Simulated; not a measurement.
# C4H12O3Si: molecular dynamics, part 2 of 2

Purpose: to follow the molecule's vibrations and see whether its bonds hold. The start is relaxed first. Runs: 185 steps of 0.25 fs at constant energy, with velocities drawn for 300 K; 250 steps of 1 fs under a Nosé-Hoover thermostat at 300 K. SMILES of the start: CO[Si](C)(OC)OC.

RKS PBE0-D4/STO-3G. The steps go on from the part before.

### Step 8. Run 2

250 steps of 1 fs under a Nosé-Hoover thermostat at 300 K, starting from the last frame of an earlier run, with new velocities.

input.yaml reads:

```yaml
crystal:
  periodic: [false, false, false]
  atoms:
    - { symbol: Si, position_ang: [-0.012599, -0.068409, -0.327631] }
    - { symbol: C, position_ang: [0.044424, -0.091293, 1.585105] }
    - { symbol: H, position_ang: [-0.944777, 0.084699, 2.056493] }
    - { symbol: H, position_ang: [0.407406, -1.01404, 1.982266] }
    - { symbol: H, position_ang: [0.681814, 0.767052, 1.898038] }
    - { symbol: O, position_ang: [1.574605, 0.10952, -0.907842] }
    - { symbol: C, position_ang: [2.432688, -0.972834, -0.482402] }
    - { symbol: H, position_ang: [2.113862, -1.993895, -0.764359] }
    - { symbol: H, position_ang: [3.379661, -0.870097, -1.025093] }
    - { symbol: H, position_ang: [2.590292, -1.027059, 0.61337] }
    - { symbol: O, position_ang: [-0.738842, 1.362977, -0.897347] }
    - { symbol: C, position_ang: [-2.177812, 1.247967, -0.706961] }
    - { symbol: H, position_ang: [-2.385745, 1.299238, 0.399316] }
    - { symbol: H, position_ang: [-2.632725, 2.101862, -1.188884] }
    - { symbol: H, position_ang: [-2.650627, 0.271904, -1.120338] }
    - { symbol: O, position_ang: [-0.824548, -1.436035, -0.965255] }
    - { symbol: C, position_ang: [-1.618983, -2.183078, -0.007268] }
    - { symbol: H, position_ang: [-1.016237, -2.632611, 0.841283] }
    - { symbol: H, position_ang: [-2.476852, -1.652089, 0.541524] }
    - { symbol: H, position_ang: [-2.080077, -3.001033, -0.564805] }
basis:
  gaussian: { orbitals: STO-3G }
hamiltonian:
  xc: pbe0
  dispersion: d4
md:
  timestep: 1.0
  n_steps: 250
  ensemble: nvt_nose_hoover
  temperature: 300.0
  initial_velocities: maxwell_boltzmann
  seed: 998263
  nose_hoover: { tau: 50.0, chain_length: 3 }
```

The run is started by

```console
dft run input.yaml --threads 1 --pin off --max-ram 2048MiB --backend cpu --events-out ev --progress --plain --runs-dir out
```

What it wrote, shortened:

```text
Warning: RAYON_NUM_THREADS=1 ignored (pool sized by the plan → 1); use --threads N
[...]
Functional definition: PBE0
[...]
846 factors; integrals over basis functions are off by at most 1.2e-5 eV
[...]
mean field -18122.46763882 eV, -665.9884018770 hartree, gradient 9.7e-6 eV, S^2 0.000000; 0 other end points of the search recorded, 0 dependent functions left out
[...]
reference -18122.46766249 eV, -665.9884027467 hartree; 37, 37 occupied and 19, 19 virtual orbitals, 846 factors
md step     0: t =     0.00 fs  T =   300.0 K  F+E_penalty+E_count = -18122.88212467 eV  E_kin = 0.698004 eV  conserved = -18122.18412067 eV  (24 SCF iters)
[...]
md step    17: t =    17.00 fs  T =   185.4 K  F+E_penalty+E_count = -18122.59841875 eV  E_kin = 0.431415 eV  conserved = -18122.17652116 eV  (24 SCF iters, 3 dispersion substeps)
[...]
md step    34: t =    34.00 fs  T =   182.7 K  F+E_penalty+E_count = -18122.56270353 eV  E_kin = 0.425043 eV  conserved = -18122.18353507 eV  (28 SCF iters, 3 dispersion substeps)
[...]
md step    51: t =    51.00 fs  T =   248.9 K  F+E_penalty+E_count = -18122.62685483 eV  E_kin = 0.579127 eV  conserved = -18122.17352636 eV  (27 SCF iters, 3 dispersion substeps)
[...]
md step    68: t =    68.00 fs  T =   388.3 K  F+E_penalty+E_count = -18122.84161501 eV  E_kin = 0.903479 eV  conserved = -18122.18762654 eV  (26 SCF iters, 3 dispersion substeps)
md step    69: t =    69.00 fs  T =   360.0 K  F+E_penalty+E_count = -18122.76494389 eV  E_kin = 0.837571 eV  conserved = -18122.18486567 eV  (26 SCF iters, 3 dispersion substeps)
```

### Step 9. More of the same log: dynamics from the last frame of an earlier run

The log, continued, shortened:

```text
md step    70: t =    70.00 fs  T =   285.9 K  F+E_penalty+E_count = -18122.57110535 eV  E_kin = 0.665227 eV  conserved = -18122.16999905 eV  (24 SCF iters, 3 dispersion substeps)
[...]
md step    93: t =    93.00 fs  T =   291.3 K  F+E_penalty+E_count = -18122.49559587 eV  E_kin = 0.677694 eV  conserved = -18122.17967731 eV  (27 SCF iters, 3 dispersion substeps)
[...]
md step   116: t =   116.00 fs  T =   272.2 K  F+E_penalty+E_count = -18122.40145974 eV  E_kin = 0.633286 eV  conserved = -18122.17360897 eV  (27 SCF iters, 3 dispersion substeps)
[...]
md step   139: t =   139.00 fs  T =   299.2 K  F+E_penalty+E_count = -18122.43447139 eV  E_kin = 0.696062 eV  conserved = -18122.16545500 eV  (27 SCF iters, 3 dispersion substeps)
[...]
md step   162: t =   162.00 fs  T =   273.5 K  F+E_penalty+E_count = -18122.38012756 eV  E_kin = 0.636454 eV  conserved = -18122.17276730 eV  (27 SCF iters, 3 dispersion substeps)
md step   163: t =   163.00 fs  T =   244.7 K  F+E_penalty+E_count = -18122.30240494 eV  E_kin = 0.569256 eV  conserved = -18122.16232583 eV  (27 SCF iters, 3 dispersion substeps)
md step   164: t =   164.00 fs  T =   286.1 K  F+E_penalty+E_count = -18122.40332560 eV  E_kin = 0.665722 eV  conserved = -18122.16694423 eV  (26 SCF iters, 3 dispersion substeps)
```

### Step 10. The log goes on: dynamics from the last frame of an earlier run

The log, continued, shortened:

```text
md step   165: t =   165.00 fs  T =   365.1 K  F+E_penalty+E_count = -18122.60631881 eV  E_kin = 0.849470 eV  conserved = -18122.18640650 eV  (27 SCF iters, 3 dispersion substeps)
[...]
md step   182: t =   182.00 fs  T =   232.7 K  F+E_penalty+E_count = -18122.27870114 eV  E_kin = 0.541533 eV  conserved = -18122.16383827 eV  (27 SCF iters, 3 dispersion substeps)
[...]
md step   199: t =   199.00 fs  T =   336.6 K  F+E_penalty+E_count = -18122.55374137 eV  E_kin = 0.783072 eV  conserved = -18122.18068123 eV  (27 SCF iters, 3 dispersion substeps)
[...]
md step   216: t =   216.00 fs  T =   318.0 K  F+E_penalty+E_count = -18122.54245331 eV  E_kin = 0.739950 eV  conserved = -18122.17081878 eV  (26 SCF iters, 3 dispersion substeps)
[...]
Atom 10 at    -0.767732     1.267087    -1.147848 Å, force     0.533446    -0.667129     0.187492 eV/Å
Atom 11 at    -2.027723     1.661699    -0.584271 Å, force    -2.604366    -0.395228    -0.903285 eV/Å
Atom 12 at    -1.940574     1.877003     0.459138 Å, force     0.136188     0.422624     1.885980 eV/Å
Atom 13 at    -2.351899     2.650585    -1.037609 Å, force     0.196248    -1.185035    -0.022598 eV/Å
Atom 14 at    -2.944381     0.892172    -0.624688 Å, force     2.208360     1.572595    -0.512246 eV/Å
Atom 15 at    -1.270134    -1.234188    -0.664674 Å, force    -0.409420    -0.298291     0.716595 eV/Å
Atom 16 at    -0.882526    -2.623724    -0.588909 Å, force     1.966432     0.788809    -0.563295 eV/Å
Atom 17 at    -0.274579    -2.868151    -1.479313 Å, force     0.024626    -0.257553    -0.333575 eV/Å
Atom 18 at    -0.220704    -2.972140     0.250630 Å, force    -0.871356     0.424701     0.131742 eV/Å
Atom 19 at    -1.783362    -3.207578    -0.660929 Å, force    -0.952300    -0.871000     0.319017 eV/Å
Dipole moment:     0.101013    -0.182442     0.574622 e Å
```

Wall time 22 min (1 thread of Arm Neoverse V2, shared host); peak memory 0.16 GiB.

### Step 11. What the atoms did

The trajectory, every 13 steps (energies from step 0):

| time (fs) | T (K) | potential energy change (meV/atom) | conserved energy change (meV/atom) |
| --- | --- | --- | --- |
| 0.0 | 300 | 0.0 | 0.00 |
| 13.0 | 259 | 5.3 | 0.26 |
| 26.0 | 237 | 8.9 | 0.18 |
| 39.0 | 263 | 7.3 | -0.13 |
| 52.0 | 244 | 13.7 | 0.60 |
| 65.0 | 330 | 8.3 | 0.51 |
| 78.0 | 366 | 7.4 | -0.22 |
| 91.0 | 271 | 21.6 | 0.45 |
| 104.0 | 266 | 24.1 | 0.80 |
| 117.0 | 326 | 17.4 | 0.11 |
| 130.0 | 298 | 21.9 | 0.58 |
| 143.0 | 240 | 29.2 | 0.83 |
| 156.0 | 340 | 16.5 | -0.29 |
| 169.0 | 319 | 19.6 | 0.34 |
| 182.0 | 233 | 30.2 | 1.01 |
| 195.0 | 346 | 15.5 | 0.08 |
| 208.0 | 369 | 11.7 | 0.18 |
| 221.0 | 292 | 18.9 | 0.56 |
| 234.0 | 329 | 11.2 | -0.10 |
| 247.0 | 304 | 11.1 | 0.18 |
| 250.0 | 241 | 17.7 | 0.35 |

time (fs), T (K) and a bar:
```
      0.0        300 #####################
     11.0        299 #####################
     22.0        255 ##############
     33.0        169 
     43.0        229 ##########
     54.0        286 ###################
     65.0        330 ##########################
     76.0        237 ###########
     87.0        328 #########################
     98.0        335 ##########################
    109.0        314 #######################
    120.0        328 #########################
    130.0        298 #####################
    141.0        308 ######################
    152.0        291 ###################
    163.0        245 ############
    174.0        296 ####################
    185.0        351 #############################
    196.0        307 ######################
    207.0        357 ##############################
    217.0        334 ##########################
    228.0        321 ########################
    239.0        283 ##################
    250.0        241 ###########
```

Maxima of the velocity power spectrum (cm⁻¹, relative height; resolution about 270 cm⁻¹): 830 (39), 1200 (53), 1700 (100), 3440 (90).

### Step 12. Frames from the trajectory

Extended XYZ, with forces in eV/Å:

```xyz
20
time_fs=50.0 T=282 dE=0.1617
Si    0.014   -0.004   -0.263   -0.705   -1.254   -1.799
C     0.022   -0.105    1.573    1.073   -1.435    0.748
H    -1.000   -0.176    1.920   -0.403    0.400    0.388
H     0.510   -1.056    1.908   -0.344    0.889   -0.309
H     0.551    0.717    2.057   -0.168    0.188    0.046
O     1.513   -0.099   -1.089   -0.063    0.092    0.371
C     2.410   -0.987   -0.351   -0.517    1.308    0.235
H     2.050   -2.028   -0.243    0.273   -0.084   -0.227
H     3.385   -0.901   -0.820    0.571   -0.695   -0.842
H     2.613   -0.574    0.643   -0.162   -0.176    0.833
O    -0.761    1.387   -0.862   -0.322    0.460    0.074
C    -2.201    1.243   -0.742   -0.950    1.281    2.095
H    -2.643    1.203    0.339    1.181    0.023   -1.470
H    -2.716    2.126   -1.187    0.562   -0.121   -0.072
H    -2.606    0.375   -1.237   -0.223   -1.130   -0.693
O    -0.898   -1.301   -1.007    0.553    0.054    0.565
C    -1.432   -2.231   -0.029    0.051    1.193    0.821
H    -0.684   -2.963    0.391   -0.385    0.523   -0.134
H    -1.907   -1.639    0.814    0.287   -1.145   -0.345
H    -2.232   -2.807   -0.503   -0.310   -0.371   -0.285
20
time_fs=100.0 T=266 dE=0.4757
Si   -0.084   -0.096   -0.248   -0.469   -0.771   -0.757
C     0.138   -0.013    1.585   -0.424   -0.673    1.185
H    -0.721    0.485    2.102    0.599   -0.936   -0.350
H     0.385   -1.019    2.009   -0.640    0.985   -0.047
H     0.998    0.620    1.793    0.299    0.187   -0.054
O     1.455    0.004   -0.978   -0.453   -0.648   -0.376
C     2.423   -0.877   -0.365   -0.432   -0.520   -0.443
H     2.107   -1.860    0.023   -0.800   -0.045    0.245
H     3.155   -1.185   -1.118    0.683    0.532   -0.320
H     2.886   -0.355    0.462    0.981    0.263    0.708
O    -0.682    1.350   -0.846    0.113    0.740    0.081
C    -2.119    1.515   -0.838    1.551    3.170    2.341
H    -2.597    1.533    0.236    0.702    0.100   -2.131
H    -2.269    2.499   -1.397   -0.404   -0.985    1.036
H    -2.506    0.755   -1.421   -2.232   -2.580   -1.676
O    -1.100   -1.357   -0.941    1.054    0.177    0.133
C    -1.323   -2.546   -0.132   -0.644   -0.244    0.361
H    -0.447   -3.071    0.338   -0.077    0.462   -0.570
H    -1.981   -2.263    0.706   -0.204   -0.234    0.485
H    -1.906   -3.337   -0.705    0.798    1.020    0.145
20
time_fs=150.0 T=353 dE=0.3099
Si   -0.145   -0.040   -0.237    1.555   -0.811    1.372
C    -0.055   -0.196    1.684    0.604    1.916    0.434
H    -0.926    0.303    2.170    0.732    0.294   -0.488
H    -0.208   -1.220    2.009    0.673   -0.559   -0.148
H     0.917    0.237    2.135   -1.911   -0.932   -0.819
O     1.338   -0.221   -1.065   -0.320    0.702   -0.003
C     2.454   -0.849   -0.421   -0.522    0.485    0.095
H     2.250   -1.900   -0.209    0.367   -0.882   -0.177
H     3.314   -0.701   -1.083    0.307   -0.553   -0.421
H     2.784   -0.422    0.531   -0.166    0.546    0.738
O    -0.637    1.379   -1.003    0.240    0.249    0.406
C    -2.025    1.663   -0.856   -2.195    0.619    1.695
H    -2.485    1.818    0.204    1.453   -0.261   -1.208
H    -2.262    2.608   -1.373    0.222    0.083   -0.259
H    -2.690    0.895   -1.277   -0.061   -0.411   -0.482
O    -1.148   -1.265   -0.757   -0.995   -0.257   -1.079
C    -1.009   -2.541   -0.124    0.964   -0.651   -0.824
H     0.056   -2.828    0.118   -0.620    0.008   -0.399
H    -1.527   -2.555    0.832   -0.724   -0.373    0.751
H    -1.442   -3.337   -0.812    0.397    0.787    0.814
20
time_fs=200.0 T=315 dE=0.3809
Si   -0.146   -0.134   -0.301    0.198    2.909    0.607
C    -0.081    0.090    1.558    1.258   -1.199    1.305
H    -1.012    0.530    1.973    0.322   -0.928   -0.189
H     0.304   -0.834    2.131   -1.407    1.523   -0.882
H     0.677    0.840    1.783    0.272    0.346   -0.133
O     1.334   -0.358   -1.086   -0.118    0.455   -0.005
C     2.390   -0.864   -0.247   -0.146    0.118   -0.512
H     2.427   -1.933   -0.392   -0.060   -1.530    0.667
H     3.350   -0.562   -0.669    0.508    0.832    0.022
H     2.341   -0.601    0.827    0.123   -0.090   -0.124
O    -0.609    1.432   -0.915    0.035   -1.301   -0.358
C    -2.031    1.676   -0.693   -0.084   -2.567    0.245
H    -2.145    2.043    0.355   -0.736   -0.153   -0.314
H    -2.326    2.445   -1.397   -0.421    0.803   -0.405
H    -2.712    0.730   -0.908    1.275    2.032    0.746
O    -1.276   -1.264   -0.739   -1.425   -0.861   -0.118
C    -0.850   -2.569   -0.283    1.284    0.072   -0.898
H     0.178   -2.742   -0.711   -0.418   -0.491    0.820
H    -0.877   -2.776    0.809    0.270    0.497    0.028
H    -1.481   -3.332   -0.725   -0.729   -0.467   -0.501
20
time_fs=250.0 T=241 dE=0.3535
Si   -0.128   -0.067   -0.234    0.289   -0.236   -1.811
C     0.061    0.274    1.550   -1.474    1.145    0.715
H    -0.962    0.224    1.980    0.624    0.555    0.003
H     0.641   -0.396    2.154    0.753   -0.610    0.088
H     0.476    1.299    1.626   -0.388   -0.547    0.433
O     1.368   -0.390   -0.972   -0.081    0.429   -0.205
C     2.392   -0.946   -0.129    0.120    1.076    0.448
H     2.228   -1.993    0.063    0.047   -1.524   -0.101
H     3.352   -0.800   -0.651    0.130   -0.257   -0.067
H     2.529   -0.522    0.895   -0.248    0.434   -0.409
O    -0.768    1.267   -1.148    0.533   -0.667    0.188
C    -2.028    1.662   -0.584   -2.604   -0.395   -0.903
H    -1.941    1.877    0.459    0.136    0.423    1.886
H    -2.352    2.651   -1.038    0.196   -1.185   -0.023
H    -2.944    0.892   -0.625    2.208    1.573   -0.512
O    -1.270   -1.234   -0.665   -0.409   -0.298    0.717
C    -0.882   -2.624   -0.589    1.966    0.789   -0.563
H    -0.275   -2.868   -1.479    0.025   -0.258   -0.334
H    -0.221   -2.972    0.251   -0.871    0.425    0.132
H    -1.783   -3.208   -0.661   -0.952   -0.871    0.319
```

Reading of run 2. Against a set 300 K the second half averages 311 K with a spread of 41 K. The conserved energy strays from its start by at most 1.15 meV/atom, 3.4 % of the mean kinetic energy, fair for a step of 1 fs. No bond forms or breaks.

### Step 13. What came out

This closing draws on all 2 parts.

| quantity | value |
| --- | --- |
| relaxation of the start | 15 moves, 0.723 eV lower |
| run 1: length | 185 steps of 0.25 fs |
| run 1: temperature, first and last step | 300 and 148 K |
| run 1: temperature, second half | mean 162 K, from 121 to 209 K |
| run 1: potential energy, second half | +16 meV/atom from this run's first step |
| run 1: largest change of the total energy | 0.01 meV/atom |
| run 1: bonds formed or broken | 0 |
| run 2: length | 250 steps of 1 fs |
| run 2: temperature, first and last step | 300 and 241 K |
| run 2: temperature, second half | mean 311 K, from 230 to 403 K |
| run 2: potential energy, second half | +18 meV/atom from this run's first step |
| run 2: largest change of the conserved energy | 1.15 meV/atom |
| run 2: bonds formed or broken | 0 |

What this shows: Mean temperatures of the second halves: 162 K, 311 K. No bond formed or broke in any run. Averages from a run of 250 fs with 20 atoms are rough. The nuclei move classically, without zero-point motion, which matters most for hydrogen. The basis is very small, so the numbers are rough.
